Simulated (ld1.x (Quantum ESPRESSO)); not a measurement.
# Pseudopotential generation for Pm: ultrasoft, LDA (PZ)

Aim: build the potential from the settings below, then test how well it stands in for the atom: other configurations, scattering, ghost states and the plane-wave cutoff that it needs.

Program: ld1.x (Quantum ESPRESSO) 7.5. Reference atom: LDA (PZ), scalar-relativistic, spherical and spin-unpolarised. All values are calculated.

### Step 1. Starting point

The settings as typed:

```json
{
 "element": "promethium (Pm, Z = 61)",
 "type": "ultrasoft",
 "frozen core": "[Kr] 4d10",
 "valence charge": "15",
 "reference configuration": "4f5 5s2 5p6 5d0 6s2 6p0",
 "partial waves": "5s (bound): rcut 2.10, rcutus 2.80 bohr; 6s (bound): rcut 2.10, rcutus 2.80 bohr; 5p (bound): rcut 2.20, rcutus 2.25 bohr; 6p (bound, empty): rcut 2.20, rcutus 2.25 bohr; 5d (bound, empty): rcut 2.25, rcutus 2.75 bohr; 5d channel at 0.7 Ry: rcut 2.25, rcutus 2.75 bohr; 4f (bound): rcut 1.05, rcutus 1.45 bohr; 4f channel at 3.6 Ry: rcut 1.05, rcutus 1.45 bohr",
 "local potential": "all-electron potential smoothed inside 1.85 bohr (lloc = -1)",
 "core correction": "Bessel-smoothed model core inside 0.75 bohr",
 "augmentation charge": "PSQ, radius 0.85 bohr"
}
```

The nodes and maxima of the atom's own shells, from an earlier all-electron run, set the scale for the radii.

All-electron outer shells of the reference configuration (LDA (PZ), scalar-relativistic, ld1.x):

```json
{"shell": "4p", "level (eV)": "-236.17", "outermost node (bohr)": "0.31", "outermost maximum (bohr)": "0.58"}
{"shell": "4d", "level (eV)": "-122.64", "outermost node (bohr)": "0.29", "outermost maximum (bohr)": "0.60"}
{"shell": "5s", "level (eV)": "-41.98", "outermost node (bohr)": "0.70", "outermost maximum (bohr)": "1.29"}
{"shell": "5p", "level (eV)": "-22.75", "outermost node (bohr)": "0.75", "outermost maximum (bohr)": "1.46"}
{"shell": "6s", "level (eV)": "-3.68", "outermost node (bohr)": "1.73", "outermost maximum (bohr)": "3.68"}
{"shell": "4f", "level (eV)": "-2.34", "outermost node (bohr)": "–", "outermost maximum (bohr)": "0.64"}
{"shell": "5d", "level (eV)": "-1.95", "outermost node (bohr)": "0.86", "outermost maximum (bohr)": "2.23"}
{"shell": "6p", "level (eV)": "-1.27", "outermost node (bohr)": "2.09", "outermost maximum (bohr)": "5.02"}
```

### Step 2. Generation

Contents of Pm.in:

```
 &input
   title='Pm', zed=61., rel=1, dft='PZ', iswitch=3,
   config='[Xe] 4f5 5d0 6s2 6p0',
   nld=4, rlderiv=3.05, eminld=-5.0, emaxld=5.0, deld=0.02
 /
 &inputp
   pseudotype=3, tm=.true., lloc=-1, rcloc=1.85,
   nlcc=.true., new_core_ps=.true., rcore=0.75,
   which_augfun='PSQ', rmatch_augfun=0.85,
   file_pseudopw='Pm.UPF', file_wfcaegen='ae.wfc', file_wfcncgen='nc.wfc', file_beta='beta', file_chi='chi', file_wfcusgen='us.wfc'
 /
8
5S  1  0   2.00   0.00  2.10  2.80  0.0
6S  2  0   2.00   0.00  2.10  2.80  0.0
5P  2  1   6.00   0.00  2.20  2.25  0.0
6P  3  1   0.00   0.00  2.20  2.25  0.0
5D  3  2   0.00   0.00  2.25  2.75  0.0
5D  3  2   0.00   0.70  2.25  2.75  0.0
4F  4  3   5.00   0.00  1.05  1.45  0.0
4F  4  3   0.00   3.60  1.05  1.45  0.0
 &test
   configts(1)='4f5 5s2 5p6 5d0 6s2 6p0'
 /
```

On the command line:

```sh
$ ld1.x < Pm.in > Pm.out
```

What the program wrote to Pm.out (without the banner and most projector matrices):

```text
     Program LD1 v.7.5
     --------------------------- All-electron run ----------------------------

     Pm
     scalar relativistic calculation

     atomic number is 61.00
     dft =PZ   lsd =0 sic =0 latt =0  beta=0.20 tr2=1.0E-14
     Exchange-correlation= PZ
                           (   1   1   0   0   0   0   0)
     mesh =1259 r(mesh) = 100.89962 a.u. xmin = -7.00 dx = 0.01250
     1 Ry =  13.60569312 eV, c = 137.03599908

     n l     nl                  e(Ry)          e(Ha)          e(eV)
     1 0     1S 1( 2.00)     -3305.9836     -1652.9918    -44980.1980
     2 0     2S 1( 2.00)      -537.5896      -268.7948     -7314.2797
     2 1     2P 1( 6.00)      -480.3018      -240.1509     -6534.8392
     3 0     3S 1( 2.00)      -117.1913       -58.5956     -1594.4682
     3 1     3P 1( 6.00)       -99.2026       -49.6013     -1349.7206
     4 0     4S 1( 2.00)       -23.2652       -11.6326      -316.5389
     4 1     4P 1( 6.00)       -17.3580        -8.6790      -236.1674
     3 2     3D 1(10.00)       -74.4890       -37.2445     -1013.4744
     5 0     5S 1( 2.00)        -3.0858        -1.5429       -41.9841
     5 1     5P 1( 6.00)        -1.6722        -0.8361       -22.7510
     4 2     4D 1(10.00)        -9.0138        -4.5069      -122.6392
     4 3     4F 1( 5.00)        -0.1722        -0.0861        -2.3428
     5 2     5D 1( 0.00)        -0.1434        -0.0717        -1.9514
     6 0     6S 1( 2.00)        -0.2707        -0.1353        -3.6827
     6 1     6P 1( 0.00)        -0.0932        -0.0466        -1.2678

     final scf error:  9.5E-15 reached in  26 iterations

     Etot =  -20027.035122 Ry,  -10013.517561 Ha, -272481.694040 eV

     Ekin =   21357.005466 Ry,   10678.502733 Ha,  290576.862400 eV
     Encl =  -48710.911767 Ry,  -24355.455883 Ha, -662745.717237 eV
     Eh   =    7769.976884 Ry,    3884.988442 Ha,  105715.921057 eV
     Exc  =    -443.105706 Ry,    -221.552853 Ha,   -6028.760260 eV

     normalization and overlap integrals

     s(1S/1S) =  1.000000  <r> =   0.0232  <r2> =    0.0007  r(max) =   0.0148
     s(2S/2S) =  1.000000  <r> =   0.0990  <r2> =    0.0116  r(max) =   0.0843
     s(2P/2P) =  1.000000  <r> =   0.0871  <r2> =    0.0093  r(max) =   0.0673
     s(3S/3S) =  1.000000  <r> =   0.2608  <r2> =    0.0777  r(max) =   0.2379
     s(3P/3P) =  1.000000  <r> =   0.2590  <r2> =    0.0777  r(max) =   0.2350
     s(4S/4S) =  1.000000  <r> =   0.5932  <r2> =    0.3972  r(max) =   0.5497
     s(4P/4P) =  1.000000  <r> =   0.6281  <r2> =    0.4489  r(max) =   0.5779
     s(3D/3D) =  1.000000  <r> =   0.2363  <r2> =    0.0657  r(max) =   0.1924
     s(5S/5S) =  1.000000  <r> =   1.4390  <r2> =    2.3323  r(max) =   1.2861
     s(5P/5P) =  1.000000  <r> =   1.6959  <r2> =    3.2761  r(max) =   1.4574
     s(4D/4D) =  1.000000  <r> =   0.6886  <r2> =    0.5507  r(max) =   0.6000
     s(4F/4F) =  1.000001  <r> =   1.0669  <r2> =    1.6221  r(max) =   0.6387
     s(5D/5D) =  1.000000  <r> =   3.2823  <r2> =   13.4307  r(max) =   2.2292
     s(6S/6S) =  1.000000  <r> =   4.3151  <r2> =   21.1542  r(max) =   3.6753
     s(6P/6P) =  1.000000  <r> =   5.9922  <r2> =   41.1834  r(max) =   5.0235

     ------------------------ End of All-electron run ------------------------

     --------------------- Generating US pseudopotential ---------------------

      Generating local potential from pseudized AE potential:
      Matching radius rcloc =   1.8500

      Local pseudo, rcloc= 1.848 Estimated cut-off energy=     7.30 Ry

      Computing core charge for nlcc:

       r > 0.75 : true rho core
      Core charge pseudized with two Bessel functions
      Integrated core pseudo-charge :  26.55
      Wfc-us  5S rcutus= 2.827  Estimated cut-off energy=     7.25 Ry
      Wfc-us  6S rcutus= 2.827  Estimated cut-off energy=    14.78 Ry
      Wfc-us  5P rcutus= 2.257  Estimated cut-off energy=    16.22 Ry
      Wfc-us  6P rcutus= 2.257  Estimated cut-off energy=    26.86 Ry
      Wfc-us  5D rcutus= 2.757  Estimated cut-off energy=    14.83 Ry
      Wfc-us  5D rcutus= 2.757  Estimated cut-off energy=    18.85 Ry
      Wfc-us  4F rcutus= 1.439  Estimated cut-off energy=    76.25 Ry
      Wfc-us  4F rcutus= 1.439  Estimated cut-off energy=    65.71 Ry

     Q pseudized with Bessel functions
     Expected ecutrho=     748.0232 due to l1=  3   l2=  3

     ------------------- End of pseudopotential generation -------------------

     [... the all-electron block is printed once more ...]


     Computing logarithmic derivative in   3.06607
     Computing logarithmic derivative in   3.06607
     Computing the partial wave expansion
     R is outside the sphere for l=    0 j= 0.00
     R is outside the sphere for l=    0 j= 0.00
     R is outside the sphere for l=    1 j= 0.00
     R is outside the sphere for l=    1 j= 0.00
     R is outside the sphere for l=    2 j= 0.00
     R is outside the sphere for l=    2 j= 0.00
     R is outside the sphere for l=    3 j= 0.00
     R is outside the sphere for l=    3 j= 0.00

     ---------------------- Testing the pseudopotential ----------------------

     Pm
     scalar relativistic calculation

     atomic number is 61.00   valence charge is 15.00
     dft =PZ   lsd =0 sic =0 latt =0  beta=0.20 tr2=1.0E-14
     mesh =1259 r(mesh) = 100.89962 xmin = -7.00 dx = 0.01250

     n l     nl             e AE (Ry)        e PS (Ry)    De AE-PS (Ry)
     4 3     4F   1( 5.00)       -0.17220       -0.17217       -0.00002
     1 0     5S   1( 2.00)       -3.08577       -3.08575       -0.00002
     2 1     5P   1( 6.00)       -1.67217       -1.67215       -0.00002
     3 2     5D   1( 0.00)       -0.14342       -0.14341       -0.00001
     2 0     6S   1( 2.00)       -0.27067       -0.27067       -0.00000
     3 1     6P   1( 0.00)       -0.09318       -0.09318       -0.00000

     eps = 6.5E-15  iter =  9

     Etot =  -20027.035122 Ry,  -10013.517561 Ha, -272481.694040 eV
     Etotps =  -230.091370 Ry,    -115.045685 Ha,   -3130.552573 eV

     Ekin =      49.662306 Ry,      24.831153 Ha,     675.690093 eV
     Encl =    -308.516660 Ry,    -154.258330 Ha,   -4197.583002 eV
     Ehrt =     124.198518 Ry,      62.099259 Ha,    1689.806922 eV
     Ecxc =    -117.543645 Ry,     -58.771822 Ha,   -1599.262757 eV
     (Ecc =     -91.104581 Ry,     -45.552290 Ha,   -1239.540970 eV)
     Epseu=      22.108111 Ry,      11.054055 Ha,     300.796170 eV

     ---------------------- End of pseudopotential test ----------------------
```

It took 3.5 s on 1 thread, shared host. (Generation and the later configuration tests together.)

Partial waves on a coarse radial grid (AE all-electron, PS pseudo):

```
r (bohr)    6p AE    6p PS
   0.140  -0.0502  -0.0093
   0.280  -0.0153  -0.0355
   0.420   0.0946  -0.0743
   0.560   0.0953  -0.1193
   0.700   0.0240  -0.1632
   0.840  -0.0612  -0.1995
   0.980  -0.1294  -0.2231
   1.120  -0.1711  -0.2314
   1.260  -0.1869  -0.2242
   1.400  -0.1813  -0.2031
   1.540  -0.1597  -0.1713
   1.680  -0.1269  -0.1322
   1.820  -0.0872  -0.0889
   1.960  -0.0434  -0.0437
   2.100   0.0020   0.0020
   2.240   0.0474   0.0474
   2.380   0.0916   0.0916
   2.520   0.1338   0.1338
   2.660   0.1736   0.1736
   2.800   0.2107   0.2107
   2.940   0.2448   0.2448
   3.080   0.2760   0.2760
   3.220   0.3043   0.3043
   3.360   0.3298   0.3298
   3.500   0.3524   0.3524
   3.640   0.3724   0.3724
```

### Step 3. Testing the new file in other configurations

Contents of Pm.test.in:

```
 &input
   title='Pm', zed=61., rel=1, dft='PZ', iswitch=2,
   config='[Xe] 4f5 5d0 6s2 6p0'
 /
 &test
   file_pseudo='Pm.UPF', nconf=10,
   configts(1)='4f5 5s2 5p6 5d0 6s2 6p0',
   configts(2)='4f5 5s2 5p6 5d0 6s1 6p0',
   configts(3)='4f5 5s2 5p6 5d0 6s0 6p0',
   configts(4)='4f4 5s2 5p6 5d0 6s0 6p0',
   configts(5)='4f5 5s2 5p6 5d0 6s0 6p2',
   configts(6)='4f5 5s2 5p6 5d0 6s1.5 6p0',
   configts(7)='4f5 5s2 5p6 5d1 6s0 6p0',
   configts(8)='4f5 5s2 5p6 5d0 6s1 6p1',
   configts(9)='4f5 5s2 5p6 5d0 6s2 6p0', lsdts(9)=1,
   configts(10)='4f5 5s2 5p6 5d0 6s1 6p0', lsdts(10)=1
 /
```

On the command line:

```sh
$ ld1.x < Pm.test.in > Pm.test.out
```

Pm.test.out, the pseudopotential blocks:

```text
     ---------------------- Testing the pseudopotential ----------------------

     Pm
     scalar relativistic calculation

     atomic number is 61.00   valence charge is 15.00
     dft =PZ   lsd =0 sic =0 latt =0  beta=0.20 tr2=1.0E-14
     mesh =1259 r(mesh) = 100.89962 xmin = -7.00 dx = 0.01250

     n l     nl             e AE (Ry)        e PS (Ry)    De AE-PS (Ry)
     4 3     4F   1( 5.00)       -0.17220       -0.17217       -0.00002
     1 0     5S   1( 2.00)       -3.08577       -3.08575       -0.00002
     2 1     5P   1( 6.00)       -1.67217       -1.67215       -0.00002
     3 2     5D   1( 0.00)       -0.14342       -0.14341       -0.00001
     2 0     6S   1( 2.00)       -0.27067       -0.27067       -0.00000
     3 1     6P   1( 0.00)       -0.09318       -0.09318       -0.00000

     eps = 6.5E-15  iter =  9

     Etot =  -20027.035122 Ry,  -10013.517561 Ha, -272481.694040 eV
     Etotps =  -230.091370 Ry,    -115.045685 Ha,   -3130.552574 eV

     Ekin =      49.662306 Ry,      24.831153 Ha,     675.690093 eV
     Encl =    -308.516660 Ry,    -154.258330 Ha,   -4197.583002 eV
     Ehrt =     124.198518 Ry,      62.099259 Ha,    1689.806922 eV
     Ecxc =    -117.543645 Ry,     -58.771822 Ha,   -1599.262757 eV
     (Ecc =     -91.104581 Ry,     -45.552290 Ha,   -1239.540970 eV)
     Epseu=      22.108111 Ry,      11.054055 Ha,     300.796170 eV

     ---------------------- End of pseudopotential test ----------------------

     ---------------------- Testing the pseudopotential ----------------------

     Pm
     [...]
     n l     nl             e AE (Ry)        e PS (Ry)    De AE-PS (Ry)
     4 3     4F   1( 5.00)       -0.61916       -0.61888       -0.00029
     1 0     5S   1( 2.00)       -3.53767       -3.53738       -0.00029
     2 1     5P   1( 6.00)       -2.12239       -2.12196       -0.00043
     3 2     5D   1( 0.00)       -0.55088       -0.55080       -0.00007
     2 0     6S   1( 1.00)       -0.62990       -0.62982       -0.00007
     3 1     6P   1( 0.00)       -0.39810       -0.39800       -0.00011

     eps = 5.5E-15  iter = 11

     Etot =  -20026.588654 Ry,  -10013.294327 Ha, -272475.619532 eV
     Etotps =  -229.644792 Ry,    -114.822396 Ha,   -3124.476564 eV
     dEtot_ae =       0.446468 Ry
     dEtot_ps =       0.446578 Ry,   Delta E=      -0.000110 Ry

     [...]
     ---------------------- End of pseudopotential test ----------------------

     ---------------------- Testing the pseudopotential ----------------------

     Pm
     [...]
     n l     nl             e AE (Ry)        e PS (Ry)    De AE-PS (Ry)
     4 3     4F   1( 5.00)       -1.13756       -1.13700       -0.00056
     1 0     5S   1( 2.00)       -4.06224       -4.06278        0.00054
     2 1     5P   1( 6.00)       -2.64241       -2.64256        0.00015
     3 2     5D   1( 0.00)       -1.01118       -1.01180        0.00062
     2 0     6S   1( 0.00)       -0.99993       -1.00050        0.00057
     3 1     6P   1( 0.00)       -0.70493       -0.70497        0.00003

     eps = 8.9E-15  iter = 12

     Etot =  -20025.769583 Ry,  -10012.884792 Ha, -272464.475500 eV
     Etotps =  -228.825363 Ry,    -114.412681 Ha,   -3113.327663 eV
     dEtot_ae =       1.265539 Ry
     dEtot_ps =       1.266008 Ry,   Delta E=      -0.000468 Ry

     [...]
     ---------------------- End of pseudopotential test ----------------------
```

7 tests gave no usable energy difference (4f4 5s2 5p6 5d0 6s0 6p0; 4f5 5s2 5p6 5d0 6s0 6p2; 4f5 5s2 5p6 5d0 6s1.5 6p0; 4f5 5s2 5p6 5d1 6s0 6p0; others); the test run stopped with "negative rho".

Energies count from the reference configuration 4f5 5s2 5p6 5d0 6s2 6p0; the error is all-electron less pseudo.

| valence configuration | charge | ΔE all-electron (eV) | error AE − PS (meV) |
| --- | --- | --- | --- |
| 4f5 5s2 5p6 5d0 6s1 6p0 | +1 | 6.075 | -1.5 |
| 4f5 5s2 5p6 5d0 6s0 6p0 | +2 | 17.219 | -6.4 |

### Step 4. Logarithmic derivatives

Taken from the files of the generation run. The phase is arctan(r·u′/u) with u = r·R, unwrapped, with energies in Ry. A pole is an energy at which the radial function vanishes at the test radius. The pseudo phase is shifted by a multiple of π to meet the all-electron one at the reference energy. Levels narrower than the energy grid can be missing from the poles. Left out: s, where the overlap operator is not positive , so their phases aren't trusted. The last column is the largest difference on the grid between −1 and +1 Ry.

| channel | radius (bohr) | reference (Ry) | poles AE | poles PS | window around the reference with phases within 0.05 rad (Ry) | largest difference near zero (rad) |
| --- | --- | --- | --- | --- | --- | --- |
| p | 3.07 | -0.09 | -1.51, 3.62 | -1.51, 3.65 | the whole range | 0.001 |
| d | 3.07 | -0.14 | 0.64 | 0.64 | below 2.6 | 0.000 |
| f | 3.07 | -0.17 | -0.13, 3.23 | -0.13, 3.23 | the whole range | 0.001 |

Phases (rad) along the scan:

```
E (Ry)    p AE    p PS    f AE    f PS
 -5.00   1.412   1.412   1.432   1.432
 -4.48   1.401   1.401   1.425   1.425
 -3.96   1.386   1.386   1.417   1.417
 -3.44   1.365   1.365   1.407   1.407
 -2.92   1.334   1.334   1.396   1.396
 -2.40   1.266   1.266   1.381   1.381
 -1.88   0.702   0.702   1.362   1.362
 -1.36  -1.659  -1.659   1.334   1.334
 -0.84  -1.790  -1.790   1.289   1.289
 -0.32  -1.893  -1.893   1.102   1.102
  0.20  -2.070  -2.070  -1.887  -1.887
  0.72  -2.590  -2.589  -2.094  -2.093
  1.24  -3.847  -3.845  -2.715  -2.713
  1.76  -4.374  -4.373  -4.061  -4.060
  2.28  -4.547  -4.546  -4.491  -4.490
  2.80  -4.633  -4.631  -4.640  -4.640
  3.32  -4.687  -4.685  -4.725  -4.725
  3.84  -4.729  -4.726  -4.795  -4.795
  4.36  -4.766  -4.762  -4.876  -4.876
  4.88  -4.806  -4.798  -5.019  -5.018
```

### Step 5. Plane-wave convergence, by spherical Bessel functions

This step uses the generator's waves and projectors in a separate script. Basis: spherical Bessel functions vanishing at 20 bohr, q² up to the cutoff; potential fixed at the reference.

No cutoffs are read. The overlap operator is not positive in s (lowest eigenvalue -0.008), so the test is not defined there. The ghost test is not conclusive.

### Step 6. What came out

| quantity | value |
| --- | --- |
| cutoffs | not determined |
| bound ghosts | not determined |
| largest test error (AE − PS) | -6.4 meV, for 4f5 5s2 5p6 5d0 6s0 6p0 (7 tests unsolved) |
| largest phase difference near zero energy, channels read | 0.001 rad |
| lowest eigenvalue of the overlap (Bessel basis) | -0.008 (s) |
| density cutoff estimated by the generator | 748 Ry |

**Reading.** The overlap operator is not positive definite in s, so a plane-wave run would break down once the basis is large enough. The worst unpolarised test, 4f5 5s2 5p6 5d0 6s0 6p0, is off by 6.4 meV on 17.2 eV; by total energies transferability rates as good where solved. The test run broke off, so later configurations gave nothing; the verdict rests on few tests. No cutoffs are read. Ghosts could not be judged. Near zero energy the phases of the channels with partial waves that could be evaluated agree within 0.001 rad.
